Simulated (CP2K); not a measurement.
# BHBrClO (SMILES OB(Cl)Br): PM3

Aim: the energy difference between two shapes of BHBrClO at PM3, from 2 runs. 

The results are computed with CP2K 2026.2.

4 further runs of the same task are left out: 1 that didn't finish, 3 set aside as unsound or not needed.

## (1) The system as given

BHBrClO has 5 atoms, charge 0, and is taken as a singlet. As SMILES, `OB(Cl)Br`. Geometry: relaxed at GFN2-xTB. This is one conformer, not always the lowest.

Bond lengths: O1–B2 1.324 Å, B2–Cl3 1.726 Å, B2–Br4 1.902 Å, O1–H5 0.960 Å. Angles: O1–B2–Cl3 118.3°, O1–B2–Br4 121.3°, Cl3–B2–Br4 120.3°, B2–O1–H5 121.8°.

## (2) A single-point energy at PM3

The input, job.inp:

```
&GLOBAL
 PROJECT job
 RUN_TYPE ENERGY
 PRINT_LEVEL MEDIUM
&END GLOBAL

&FORCE_EVAL
 METHOD QS
 &DFT
  &QS
   METHOD PM3
   EPS_DEFAULT 1.0E-10
   &SE
    &COULOMB
     CUTOFF [angstrom] 50
     RC_RANGE [angstrom] 0
    &END COULOMB
    &EXCHANGE
     CUTOFF [angstrom] 50
     RC_RANGE [angstrom] 0
    &END EXCHANGE
   &END SE
  &END QS
  &POISSON
   PERIODIC NONE
   POISSON_SOLVER ANALYTIC
  &END POISSON
  &SCF
   SCF_GUESS ATOMIC
   EPS_SCF 1.0E-07
   MAX_SCF 80
   ADDED_MOS 2
   &DIAGONALIZATION
    ALGORITHM STANDARD
   &END DIAGONALIZATION
   &MIXING
    METHOD DIRECT_P_MIXING
    ALPHA 0.4
   &END MIXING
  &END SCF
  &PRINT
   &MOMENTS
    PERIODIC F
    REFERENCE COM
    MAX_MOMENT 1
   &END MOMENTS
   &MO ON
    ENERGIES T
    OCCUPATION_NUMBERS T
    NDIGITS 6
    &EACH
     QS_SCF 0
    &END EACH
    ADD_LAST NUMERIC
   &END MO
   &HIRSHFELD OFF
   &END HIRSHFELD
  &END PRINT
 &END DFT
 # atoms, cell and kinds
 &SUBSYS
  # box in angstrom
  &CELL
   ABC 12.3 12.4 12.9
   PERIODIC NONE
  &END CELL
  &COORD
   O      6.899100     6.778510     7.009990
   B      5.818460     6.076210     6.705610
   Cl     5.164690     5.019400     7.903580
   Br     4.995680     6.217330     4.996420
   H      7.304320     7.380600     6.382250
  &END COORD
 &END SUBSYS
&END FORCE_EVAL
```

Command:

```
OMP_NUM_THREADS=1 cp2k.psmp job.inp > job.out
```

The log of the run:

```text
CP2K| version string:                                       CP2K version 2026.2
[...]
 GLOBAL| Method name                                                        CP2K
[...]
 GLOBAL| Run type                                                         ENERGY
[...]
                             - Atoms:                                          5
[...]
                             - Spherical basis functions:                     17
[...]
 Number of electrons:                                                         24
[...]
     1 P_Mix/Diag. 0.40E+00    0.0     0.54202090       -34.9239863947 -3.49E+01
[...]
    21 DIIS/Diag.  0.11E-06    0.0     0.00000009       -38.2613309119 -6.68E-13
  *** SCF run converged in    21 steps ***
  Core-core repulsion energy [eV]:                           1214.18214914483610
  Core Hamiltonian energy [eV]:                             -1705.60089418895745
  Two-electron integral energy [eV]:                        -1099.45003452706874
  Electronic energy [eV]:                                   -2255.32591145249171
  Total energy [eV]:                                        -1041.14376230765561
  Atomic reference energy [eV]:                              1035.40347417668318
  Heat of formation [kcal/mol]:                              -132.37419950115333
[...]
 SE_DIPOLE| Moment [Debye]         -2.22594027      -1.67809918      -0.11747630
 SE_DIPOLE| Derivative [a.u.]       0.00000000       0.00000000       0.00000000
 ENERGY| Total FORCE_EVAL ( QS ) energy [hartree]            -38.261330911944889
[...]
```

Wall time 0.44 s (1 thread of Arm Neoverse N1, shared host); peak memory 0.14 GiB.

## (3) The distorted shape

The input, run.inp:

```
&GLOBAL
  PROJECT run
  RUN_TYPE ENERGY
  PRINT_LEVEL MEDIUM
&END

&FORCE_EVAL
  METHOD QS
  &DFT
    &QS
      METHOD PM3
      EPS_DEFAULT 1.0E-10
      &SE
        &COULOMB
          CUTOFF [angstrom] 50
          RC_RANGE [angstrom] 0
        &END
        &EXCHANGE
          CUTOFF [angstrom] 50
          RC_RANGE [angstrom] 0
        &END
      &END
    &END
    &POISSON
      PERIODIC NONE
      POISSON_SOLVER ANALYTIC
    &END
    &SCF
      SCF_GUESS ATOMIC
      EPS_SCF 1.0E-07
      MAX_SCF 80
      ADDED_MOS 2
      &DIAGONALIZATION
        ALGORITHM STANDARD
      &END
      &MIXING
        METHOD DIRECT_P_MIXING
        ALPHA 0.4
      &END
    &END
    &PRINT
      &MOMENTS
        PERIODIC F
        REFERENCE COM
        MAX_MOMENT 1
      &END
      &MO ON
        ENERGIES T
        OCCUPATION_NUMBERS T
        NDIGITS 6
        &EACH
          QS_SCF 0
        &END
        ADD_LAST NUMERIC
      &END
      &HIRSHFELD OFF
      &END
    &END
  &END
  &SUBSYS
    &CELL
      ABC 12.4 12.3 12.9
      PERIODIC NONE
    &END
    &COORD
      O      6.927420     6.757370     7.090904
      B      5.815256     6.062497     6.754036
      Cl     5.201468     4.993247     7.909838
      Br     5.018251     6.098723     4.990162
      H      7.381750     7.306753     6.416030
    &END
  &END
&END
```

Command:

```
OMP_NUM_THREADS=1 cp2k.psmp run.inp > run.out
```

The log of the run:

```text
CP2K| version string:                                       CP2K version 2026.2
[...]
 GLOBAL| Method name                                                        CP2K
[...]
 GLOBAL| Run type                                                         ENERGY
[...]
                             - Atoms:                                          5
[...]
                             - Spherical basis functions:                     17
[...]
 Number of electrons:                                                         24
[...]
     1 P_Mix/Diag. 0.40E+00    0.0     0.57453066       -34.9546382362 -3.50E+01
[...]
    26 DIIS/Diag.  0.91E-07    0.0     0.00000006       -38.2582524770 -4.97E-14
  *** SCF run converged in    26 steps ***
  Core-core repulsion energy [eV]:                           1208.29685293559669
  Core Hamiltonian energy [eV]:                             -1704.91933635736359
  Two-electron integral energy [eV]:                        -1088.87502082272567
  Electronic energy [eV]:                                   -2249.35684676872643
  Total energy [eV]:                                        -1041.05999383312997
  Atomic reference energy [eV]:                              1035.40347417668318
  Heat of formation [kcal/mol]:                              -130.44245243449717
[...]
 SE_DIPOLE| Moment [Debye]         -1.98965465      -1.63720684      -0.30877131
 SE_DIPOLE| Derivative [a.u.]       0.00000000       0.00000000       0.00000000
 ENERGY| Total FORCE_EVAL ( QS ) energy [hartree]            -38.258252477016065
[...]
```

Wall time 0.45 s (1 thread of Arm Neoverse N1, shared host); peak memory 0.14 GiB.

## (4) Summary of results

Level: PM3.

| quantity | value |
| --- | --- |
| first shape: total energy | -38.26133 Eh |
| first shape: dipole moment | 2.79 D |
| first shape: HOMO energy | -11.28 eV |
| first shape: LUMO energy | -1.19 eV |
| first shape: HOMO–LUMO gap | 10.09 eV |
| first shape: heat of formation | -132.4 kcal/mol |
| distorted shape: total energy | -38.25825 Eh |
| distorted shape: dipole moment | 2.60 D |
| distorted shape: HOMO energy | -11.33 eV |
| distorted shape: LUMO energy | -1.26 eV |
| distorted shape: HOMO–LUMO gap | 10.08 eV |
| distorted shape: heat of formation | -130.4 kcal/mol |
| energy change with the atoms displaced | 0.084 eV |

With the atoms displaced the energy rises by 0.08 eV (1.9 kcal/mol). The first shape isn't relaxed at this level, so the change isn't measured from a minimum.
